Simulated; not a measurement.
# Ba8Ti7SiO24: the cost of one run

Computed with an electronic-structure code (DFT, PBE, plane-wave PAW, default files, scalar-relativistic, as far as a step names no other, unless a step's input says otherwise).

### Step 1. The starting structure

Symmetry: Pm-3m, No. 221, cubic system. Conventional cell: a = 8.012 Å, b = 8.012 Å, c = 8.012 Å, α = 90.00°, β = 90.00°, γ = 90.00°. Around Ba (site symmetry 3m) lie 12 O at 2.83 Å. Si (site symmetry m-3m) is surrounded by 6 O at 2.00 Å. Around Ti (site symmetry 4/mmm) lie 6 O at 2.00 Å. Around Ti (site symmetry m-3m) lie 6 O at 2.00 Å. O (site symmetry 4mm) is surrounded by 1 Si at 2.00 Å and 1 Ti at 2.00 Å and 4 Ba at 2.83 Å and 8 O at 2.83 Å. O (site symmetry mm2) is surrounded by 2 Ti at 2.00 Å and 4 Ba at 2.83 Å. O (site symmetry 4mm) is surrounded by 2 Ti at 2.00 Å and 4 Ba at 2.83 Å.

Coordinates:

```xyz
40
Lattice="8.0120 0.0000 0.0000 0.0000 8.0120 0.0000 0.0000 0.0000 8.0120" Properties=species:S:1:pos:R:3 pbc="T T T"
Ba    2.0030    2.0030    2.0030
Ba    2.0030    2.0030    6.0090
Ba    2.0030    6.0090    2.0030
Ba    2.0030    6.0090    6.0090
Ba    6.0090    2.0030    2.0030
Ba    6.0090    2.0030    6.0090
Ba    6.0090    6.0090    2.0030
Ba    6.0090    6.0090    6.0090
Si    0.0000    0.0000    0.0000
Ti    0.0000    0.0000    4.0060
Ti    0.0000    4.0060    0.0000
Ti    0.0000    4.0060    4.0060
Ti    4.0060    0.0000    0.0000
Ti    4.0060    0.0000    4.0060
Ti    4.0060    4.0060    0.0000
Ti    4.0060    4.0060    4.0060
O     2.0030    0.0000    0.0000
O     2.0030    0.0000    4.0060
O     2.0030    4.0060    0.0000
O     2.0030    4.0060    4.0060
O     6.0090    0.0000    0.0000
O     6.0090    0.0000    4.0060
O     6.0090    4.0060    0.0000
O     6.0090    4.0060    4.0060
O     0.0000    2.0030    0.0000
O     0.0000    2.0030    4.0060
O     0.0000    6.0090    0.0000
O     0.0000    6.0090    4.0060
O     4.0060    2.0030    0.0000
O     4.0060    2.0030    4.0060
O     4.0060    6.0090    0.0000
O     4.0060    6.0090    4.0060
O     0.0000    0.0000    2.0030
O     0.0000    0.0000    6.0090
O     0.0000    4.0060    2.0030
O     0.0000    4.0060    6.0090
O     4.0060    0.0000    2.0030
O     4.0060    0.0000    6.0090
O     4.0060    4.0060    2.0030
O     4.0060    4.0060    6.0090
```

Atom 9 is the impurity.

### Step 2. Gradients at the starting positions

The input, input.yaml:

```yaml
crystal:
  lattice:
    - [8.012, 0.0, 0.0]
    - [0.0, 8.012, 0.0]
    - [0.0, 0.0, 8.012]
  atoms:
    - { symbol: Ba, position: [0.25, 0.25, 0.25] }
    - { symbol: Ba, position: [0.25, 0.25, 0.75] }
    - { symbol: Ba, position: [0.25, 0.75, 0.25] }
    - { symbol: Ba, position: [0.25, 0.75, 0.75] }
    - { symbol: Ba, position: [0.75, 0.25, 0.25] }
    - { symbol: Ba, position: [0.75, 0.25, 0.75] }
    - { symbol: Ba, position: [0.75, 0.75, 0.25] }
    - { symbol: Ba, position: [0.75, 0.75, 0.75] }
    - { symbol: Si, position: [0.0, 0.0, 0.0] }
    - { symbol: Ti, position: [0.0, 0.0, 0.5] }
    - { symbol: Ti, position: [0.0, 0.5, 0.0] }
    - { symbol: Ti, position: [0.0, 0.5, 0.5] }
    - { symbol: Ti, position: [0.5, 0.0, 0.0] }
    - { symbol: Ti, position: [0.5, 0.0, 0.5] }
    - { symbol: Ti, position: [0.5, 0.5, 0.0] }
    - { symbol: Ti, position: [0.5, 0.5, 0.5] }
    - { symbol: O, position: [0.25, 0.0, 0.0] }
    - { symbol: O, position: [0.25, 0.0, 0.5] }
    - { symbol: O, position: [0.25, 0.5, 0.0] }
    - { symbol: O, position: [0.25, 0.5, 0.5] }
    - { symbol: O, position: [0.75, 0.0, 0.0] }
    - { symbol: O, position: [0.75, 0.0, 0.5] }
    - { symbol: O, position: [0.75, 0.5, 0.0] }
    - { symbol: O, position: [0.75, 0.5, 0.5] }
    - { symbol: O, position: [0.0, 0.25, 0.0] }
    - { symbol: O, position: [0.0, 0.25, 0.5] }
    - { symbol: O, position: [0.0, 0.75, 0.0] }
    - { symbol: O, position: [0.0, 0.75, 0.5] }
    - { symbol: O, position: [0.5, 0.25, 0.0] }
    - { symbol: O, position: [0.5, 0.25, 0.5] }
    - { symbol: O, position: [0.5, 0.75, 0.0] }
    - { symbol: O, position: [0.5, 0.75, 0.5] }
    - { symbol: O, position: [0.0, 0.0, 0.25] }
    - { symbol: O, position: [0.0, 0.0, 0.75] }
    - { symbol: O, position: [0.0, 0.5, 0.25] }
    - { symbol: O, position: [0.0, 0.5, 0.75] }
    - { symbol: O, position: [0.5, 0.0, 0.25] }
    - { symbol: O, position: [0.5, 0.0, 0.75] }
    - { symbol: O, position: [0.5, 0.5, 0.25] }
    - { symbol: O, position: [0.5, 0.5, 0.75] }
kpoints:
  mp_grid: { grid: [3, 3, 3] }
scf:
  occupations: { method: fermi_dirac, width: 0.01 }
hamiltonian:
  xc: pbe
  pseudopotentials: { kind: paw }
output:
  forces: true
  stress: true
  populations: true
  efg:
    quadrupole_moments_barn: { Ba: 0.236, Ti: 0.247, O: -0.02558 }
    contact_densities: true
```

Started as:

```
$ dft run input.yaml --threads 1 --pin off --max-ram 3072MiB --backend cpu --events-out ev --progress --plain --runs-dir out
```

Q: Estimate wall time and peak memory on 1 thread of Arm Neoverse V1, shared host.

About 55 s, with a peak of 1.1 GiB.
